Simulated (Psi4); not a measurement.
# UB3LYP/def2-TZVP run of GaNH3 (SMILES [NH2][GaH])

Aim: the vertical doublet–quartet gap of GaNH3 at UB3LYP/def2-TZVP, from 2 runs. 

Program for the calculation: Psi4 1.11.

### 1 The molecule

GaNH3 has 5 atoms, charge 0, and is taken as a doublet. As SMILES, `[NH2][GaH]`. The coordinates come from a PBE0-D4/def2-TZVP relaxation. This is one conformer, not always the lowest.

Bond lengths: N1–Ga2 1.825 Å, N1–H3 1.008 Å, N1–H4 1.006 Å, Ga2–H5 1.594 Å. Angles: N1–Ga2–H5 116.9°, Ga2–N1–H3 123.8°, Ga2–N1–H4 124.3°, H3–N1–H4 111.9°.

### 2 Energy and forces at UB3LYP/def2-TZVP

File input.inp:

```
memory 2.2 GB

molecule {
  0 2
  N
  Ga 1 r2
  H 1 r3 2 a3
  H 1 r4 3 a4 2 d4
  H 2 r5 1 a5 4 d5

  r2 = 1.825229
  r3 = 1.008068
  a3 = 123.79517
  r4 = 1.005722
  a4 = 111.8966
  d4 = -179.99973
  r5 = 1.594126
  a5 = 116.86458
  d5 = -179.93664
  symmetry c1
}

set reference uks
set puream true
set e_convergence 1e-09
set d_convergence 1e-08
set scf_type pk
set dft_radial_points 99
set dft_spherical_points 590
set maxiter 100

E, wfn = gradient("b3lyp/def2-TZVP", return_wfn=True)
oeprop(wfn, "LOWDIN_CHARGES", "WIBERG_LOWDIN_INDICES", "MULLIKEN_CHARGES", title="B3LYP")
print_variables()
```

Run with:

```sh
$ psi4 -i input.inp -o input.out -n 1
```

input.out:

```text
[...]
  Running in c1 symmetry.
[...]
  Nuclear repulsion =   95.419932275568016
[...]
  Multiplicity = 2
[...]
  Nalpha       = 21
  Nbeta        = 20
[...]
    Number of basis functions: 97
[...]
   @UKS iter   1: -1979.35727625229629   -1.43343e+00   3.42207e-02 DIIS/ADIIS
[...]
   @UKS iter  14: -1981.45939913022926   -2.95586e-12   3.97360e-09 DIIS
[...]
   @S^2 Observed:                7.528743393E-01
[...]
    Orbital Energies [Eh]
    ---------------------
    Alpha Occupied:
       1A   -372.542554     2A    -45.905291     3A    -40.658474
       4A    -40.656965     5A    -40.654972     6A    -14.294133
       7A     -5.483591     8A     -3.770509     9A     -3.765918
      10A     -3.761346    11A     -0.853584    12A     -0.822723
      13A     -0.821362    14A     -0.818321    15A     -0.816727
      16A     -0.794599    17A     -0.481501    18A     -0.456092
      19A     -0.343036    20A     -0.262469    21A     -0.197985
    Alpha Virtual:
      22A     -0.041352    23A      0.016492    24A      0.073021
      25A      0.094797    26A      0.099178    27A      0.168381
[...]
  @UKS Final Energy: -1981.45939913022926
   => Energetics <=
    Nuclear Repulsion Energy =             95.4199322755680157
    One-Electron Energy =               -2950.5570947666374195
    Two-Electron Energy =                 940.6010398847265606
    DFT Exchange-Correlation Energy =     -66.9232765238863720
    Empirical Dispersion Energy =           0.0000000000000000
    VV10 Nonlocal Energy =                  0.0000000000000000
    Total Energy =                      -1981.4593991302292579
[...]
 Multipole Moments:
 ------------------------------------------------------------------------------------
     Multipole            Electronic (a.u.)      Nuclear  (a.u.)        Total (a.u.)
 ------------------------------------------------------------------------------------
 L = 1.  Multiply by 2.5417464519 to convert [e a0] to [Debye]
 Dipole X            :          0.0017611           -0.0015462            0.0002149
 Dipole Y            :         -1.4957955            1.4022863           -0.0935092
 Dipole Z            :          4.7059953           -5.0867285           -0.3807332
 Magnitude           :                                                    0.3920482
[...]
  -Total Gradient:
     Atom            X                  Y                   Z
    ------   -----------------  -----------------  -----------------
       1        0.000003436942     0.000001340775     0.004304394274
       2        0.000009722332     0.001765982688    -0.005319604936
       3        0.000005465629    -0.000952935851     0.000935622639
       4       -0.000010851649     0.000795439791     0.000748825472
       5       -0.000007763263    -0.001609426187    -0.000668956418
[...]
  Mulliken Charges: (a.u.)
   Center  Symbol    Alpha    Beta     Spin     Total
       1     N     3.80458  3.78411  0.02047 -0.58869
       2    GA    15.77181 15.00055  0.77126  0.22764
       3     H     0.39953  0.37804  0.02149  0.22243
       4     H     0.38563  0.38924 -0.00361  0.22514
       5     H     0.63845  0.44806  0.19039 -0.08651
   Total alpha = 21.00000, Total beta = 20.00000, Total charge = -0.00000
  Lowdin Charges: (a.u.)
   Center  Symbol    Alpha    Beta     Spin     Total
       1     N     3.68862  3.64274  0.04589 -0.33136
[...]
```

Wall time 37 s (1 thread of Intel Xeon Platinum 8259CL at 2.50GHz (Skylake/Cascade Lake), shared host); peak memory 1.1 GiB.

### 3 The quartet, same level

File gah3n.py:

```python
import psi4

psi4.set_memory(2200000000)
psi4.set_num_threads(1)
psi4.set_output_file('psi4.out', False)

geom = psi4.geometry("""
0 4
N     -0.211900    -0.684000     0.064700
Ga     0.815500     0.782900     0.417000
H     -0.946800    -0.701300    -0.625100
H     -0.115200    -1.569300     0.532000
H      0.508200     2.097900    -0.430100
symmetry c1
""")

psi4.set_options({
    'reference': 'uks',
    'puream': True,
    'e_convergence': 1e-09,
    'd_convergence': 1e-08,
    'scf_type': 'pk',
    'dft_radial_points': 99,
    'dft_spherical_points': 590,
    'maxiter': 100,
})

energy_value, wavefunction = psi4.gradient('b3lyp/def2-TZVP', molecule=geom, return_wfn=True)
print('gradient / Eh bohr^-1')
print(energy_value.np.round(6))
print(f'energy = {wavefunction.energy():.10f} Eh')
```

Run with:

```sh
$ python gah3n.py
```

psi4.out:

```text
[...]
  Running in c1 symmetry.
[...]
  Nuclear repulsion =   95.419926874908640
[...]
  Multiplicity = 4
[...]
  Nalpha       = 22
  Nbeta        = 19
[...]
    Number of basis functions: 97
[...]
   @UKS iter   1: -1979.05597616278715   -1.13213e+00   3.49457e-02 ADIIS/DIIS
[...]
   @UKS iter  14: -1981.28292307220499    6.82121e-13   3.22700e-09 DIIS
[...]
   @S^2 Observed:                3.754635967E+00
[...]
    Orbital Energies [Eh]
    ---------------------
    Alpha Occupied:
       1A   -372.517544     2A    -45.881622     3A    -40.633692
       4A    -40.633512     5A    -40.632215     6A    -14.462293
       7A     -5.460412     8A     -3.745126     9A     -3.742574
      10A     -3.740831    11A     -0.993781    12A     -0.802682
      13A     -0.798648    14A     -0.798066    15A     -0.795048
      16A     -0.792951    17A     -0.613285    18A     -0.539408
      19A     -0.452348    20A     -0.348646    21A     -0.189504
      22A     -0.098332
    Alpha Virtual:
      23A     -0.032101    24A      0.033991    25A      0.061002
[...]
  @UKS Final Energy: -1981.28292307220499
   => Energetics <=
    Nuclear Repulsion Energy =             95.4199268749086400
    One-Electron Energy =               -2949.8947996745196178
    Two-Electron Energy =                 940.0774057430794528
    DFT Exchange-Correlation Energy =     -66.8854560156732560
    Empirical Dispersion Energy =           0.0000000000000000
    VV10 Nonlocal Energy =                  0.0000000000000000
    Total Energy =                      -1981.2829230722049942
[...]
 Multipole Moments:
 ------------------------------------------------------------------------------------
     Multipole            Electronic (a.u.)      Nuclear  (a.u.)        Total (a.u.)
 ------------------------------------------------------------------------------------
 L = 1.  Multiply by 2.5417464519 to convert [e a0] to [Debye]
 Dipole X            :          2.2426873           -3.5661113           -1.3234240
 Dipole Y            :          1.3875975           -3.3622894           -1.9746919
 Dipole Z            :          1.5364518           -1.9542468           -0.4177950
 Magnitude           :                                                    2.4135890
[...]
  -Total Gradient:
     Atom            X                  Y                   Z
    ------   -----------------  -----------------  -----------------
       1        0.046159165177     0.060621333329     0.018105696446
       2       -0.059957216643    -0.080796878573    -0.022582412965
       3        0.011419183567     0.004066076251     0.009104027935
       4       -0.000022831774     0.011308314255    -0.004852839906
       5        0.002401913520     0.004802079634     0.000225325656
[...]
```

On the terminal:

```text
gradient / Eh bohr^-1
[[ 4.6159e-02  6.0621e-02  1.8106e-02]
 [-5.9957e-02 -8.0797e-02 -2.2582e-02]
 [ 1.1419e-02  4.0660e-03  9.1040e-03]
 [-2.3000e-05  1.1308e-02 -4.8530e-03]
 [ 2.4020e-03  4.8020e-03  2.2500e-04]]
energy = -1981.2829230722 Eh
```

Wall time 38 s (1 thread of Intel Xeon Platinum 8259CL at 2.50GHz (Skylake/Cascade Lake), shared host); peak memory 1.1 GiB.

### 4 Outcome

At UB3LYP/def2-TZVP:

| quantity | value |
| --- | --- |
| doublet: total energy | -1981.45940 Eh |
| doublet: dipole moment | 1.00 D |
| doublet: HOMO energy (highest over α and β) | -5.39 eV |
| doublet: LUMO energy (lowest over α and β) | -2.75 eV |
| doublet: ⟨S²⟩ | 0.753 |
| doublet: largest force on an atom | 0.288 eV/Å |
| quartet: total energy | -1981.28292 Eh |
| quartet: dipole moment | 6.13 D |
| quartet: HOMO energy (highest over α and β) | -2.68 eV |
| quartet: ⟨S²⟩ | 3.755 |
| quartet: largest force on an atom | 5.302 eV/Å |
| vertical energy of the quartet above the doublet | 4.802 eV |

**Reading.** At this shape the quartet lies 4.80 eV (463 kJ/mol) above the doublet. The largest force (doublet) is 0.29 eV/Å: the shape isn't a stationary point for this species at this level.
